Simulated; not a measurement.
# IrC3: one candidate of a structure search, part 3 of 3

The task: take a trial cell of IrC3 to zero force and stress.

DFT PBE, scalar-relativistic, plane waves, PAW. The steps go on from the part before.

### 4 Relaxation on the finer mesh

The end of the coarse run is made exact in the group found at a tolerance of 0.06 Å and reduced to its primitive cell.

input.yaml reads:

```yaml
crystal:
  lattice:
    - [-2.0749111248, 2.0749111248, 2.0749111248]
    - [2.0749111248, -2.0749111248, 2.0749111248]
    - [2.0749111248, 2.0749111248, -2.0749111248]
  atoms:
    - { symbol: Ir, position: [0.0, 0.0, 0.0] }
    - { symbol: C, position: [0.0, 0.5, 0.5] }
    - { symbol: C, position: [0.5, 0.0, 0.5] }
    - { symbol: C, position: [0.5, 0.5, 0.0] }
basis:
  ecutwfc: 420
kpoints:
  mp_grid: { grid: [16, 16, 16] }
hamiltonian:
  xc: pbe
scf:
  occupations: { method: gaussian, width: 0.1 }
output:
  forces: true
  stress: true
  eigenvalues: true
relax:
  adjacent_minimum: "off"
  f_tol: 0.01
  max_steps: 80
  cell: { stress_tol: 0.05 }
```

Started as:

```
> dft run input.yaml --threads 1 --pin off --max-ram 2048MiB --backend cpu --events-out ev --progress --plain --runs-dir out
```

Output (excerpt; [...] marks lines left out):

```text
Warning: RAYON_NUM_THREADS=1 ignored (pool sized by the plan → 1); use --threads N
[...]
Pseudopotentials: kind: paw
Pseudopotential: Ir, paw, valence charge 17, recommended cutoff 420 eV (normal), Ir.paw
Pseudopotential: C, paw, valence charge 4, recommended cutoff 420 eV (normal), C.paw
Functional definition: PBE
[...]
Crystal: 4 atoms, lattice volume = 35.732 Å³
[...]
  cell:  # Å, volume = 35.7126 Å³
    - [-2.074534486604198, 2.074534486604198, 2.074534486604198]
    - [2.074534486604198, -2.074534486604198, 2.074534486604198]
    - [2.074534486604198, 2.074534486604198, -2.074534486604198]
  atoms:
    - { symbol: Ir, position: [2.9601065364370583e-37, -9.739080979291881e-36, -8.214649718342079e-36] }
    - { symbol: C, position: [-4.1425315023690034e-36, 0.5, 0.5] }
    - { symbol: C, position: [0.5, 4.932094575144811e-36, 0.5] }
    - { symbol: C, position: [0.5, 0.5, 3.7859211298850965e-36] }
```

It took 8.3 s on 1 thread of Intel Xeon 6975P-C (Granite Rapids), shared host; peak memory 0.44 GiB.

Relaxation path:

```
step  E - E(step 1) (eV/cell)  largest force component (eV/Å)  pressure (GPa)  volume (Å³)
   1                   0.0000                          0.0000           -0.16        35.73
   2                  -0.0001                          0.0000            0.00        35.71
   3                   0.0000                          0.0000            0.00        35.71
```

Step 1 is the start. Step 3 repeats the geometry before it on a plane-wave basis chosen anew for that cell, so its energy need not be comparable with the rows above.

Lengths and angles in the start's conventional setting:

|  | before | after | change |
| --- | --- | --- | --- |
| a (Å) | 4.150 | 4.149 | 0.0 % |
| b (Å) | 4.150 | 4.149 | 0.0 % |
| c (Å) | 4.150 | 4.149 | 0.0 % |
| volume (Å³/atom) | 8.93 | 8.93 | -0.1 % |
| shortest distance (Å) | 2.075 | 2.075 | 0.0 % |
| space group (0.01 Å) | Im-3m | Im-3m | same |

The run keeps the 48 symmetry operations of the start, so it could not have lowered the symmetry.

### 5 A further run, with the input changed

input.yaml reads:

```yaml
crystal:
  lattice:
    - [-2.0745344866, 2.0745344866, 2.0745344866]
    - [2.0745344866, -2.0745344866, 2.0745344866]
    - [2.0745344866, 2.0745344866, -2.0745344866]
  atoms:
    - { symbol: Ir, position: [0.0, 0.0, 0.0] }
    - { symbol: C, position: [0.0, 0.5, 0.5] }
    - { symbol: C, position: [0.5, 0.0, 0.5] }
    - { symbol: C, position: [0.5, 0.5, 0.0] }
basis:
  ecutwfc: 420
kpoints:
  mp_grid: { grid: [16, 16, 16] }
hamiltonian:
  xc: pbe
scf:
  occupations: { method: methfessel_paxton, width: 5.0 }
  max_iter: 100
output:
  forces: true
  eigenvalues: true
  stress: true
```

Started as:

```
> dft run input.yaml --threads 1 --pin off --max-ram 2048MiB --backend cpu --events-out ev --progress --plain --runs-dir out
```

Output (excerpt; [...] marks lines left out):

```text
Warning: RAYON_NUM_THREADS=1 ignored (pool sized by the plan → 1); use --threads N
band count auto-derived: 32 (N_el = 29.0; filled up to band 15; 19 by the electrons, moments and atoms)
[...]
[... 4 set-up lines as earlier in the session ...]
[...]
Crystal: 4 atoms, lattice volume = 35.713 Å³
[...]
--- Forces (eV/Å), atoms counted from 1 ---
  atom   1  Ir    -0.00000000     0.00000000     0.00000000
  atom   2  C      0.00000000    -0.00000000     0.00000000
  atom   3  C      0.00000000    -0.00000000     0.00000000
  atom   4  C      0.00000000     0.00000000     0.00000000
[...]
--- Stress (GPa, compression-positive) ---
        4.323615       0.000000      -0.000000
       -0.000000       4.323615       0.000000
       -0.000000      -0.000000       4.323615
  P = ⅓ Tr σ = 4.3236 GPa (43.236 kbar)
--- Band table (eV; the first three rows and the last of 145) ---
[...]
```

Wall time 3 s (1 thread of Intel Xeon 6975P-C (Granite Rapids), shared host); peak memory 0.45 GiB.

### 6 A look at that input

This run ends as converged. Convergence says nothing about whether the input makes sense.

The suspect setting: scf.occupations.method is methfessel_paxton; scf.occupations.width is 5.0. The width is far wider than usual, so occupations near the Fermi level are blurred and the entropy term grows.

The way back: set scf.occupations.method to gaussian and scf.occupations.width to 0.1.

```
    run     ending        energy change  pressure (GPa)  gap (eV)  force (eV/Å)  cycles   time
 step 4  converged                    0             0.0      0.00          0.00       -  8.3 s
altered  converged  -7.0 meV/atom (σ→0)             4.3      0.00          0.00       6    3 s
```

Changing the smearing moves the energy by -7.0 meV/atom (σ→0 values), and the pressure goes from 0.0 to 4.3 GPa.

### 7 Summary of results

The summary covers parts 1 to 3. Changes of volume or cell count from the first structure of part 1.

| quantity | value |
| --- | --- |
| symmetry at the end (tolerance 0.05 Å) | space group Im-3m (No. 229) |
| conventional cell | a = 4.149 Å, b = 4.149 Å, c = 4.149 Å, α = 90.00°, β = 90.00°, γ = 90.00° |
| volume | 8.93 Å³/atom |
| energy over the elements | +2.29 eV/atom |
| gap on the mesh | none (metal) |

The space group Im-3m (No. 229) is kept, and the volume per atom shrinks by 22.6 % from the first guess. With a positive formation energy it can't be a ground state. No finished test with a distortion of lower symmetry is shown, so the end may be a saddle point. Spin-orbit coupling is left out for Ir.
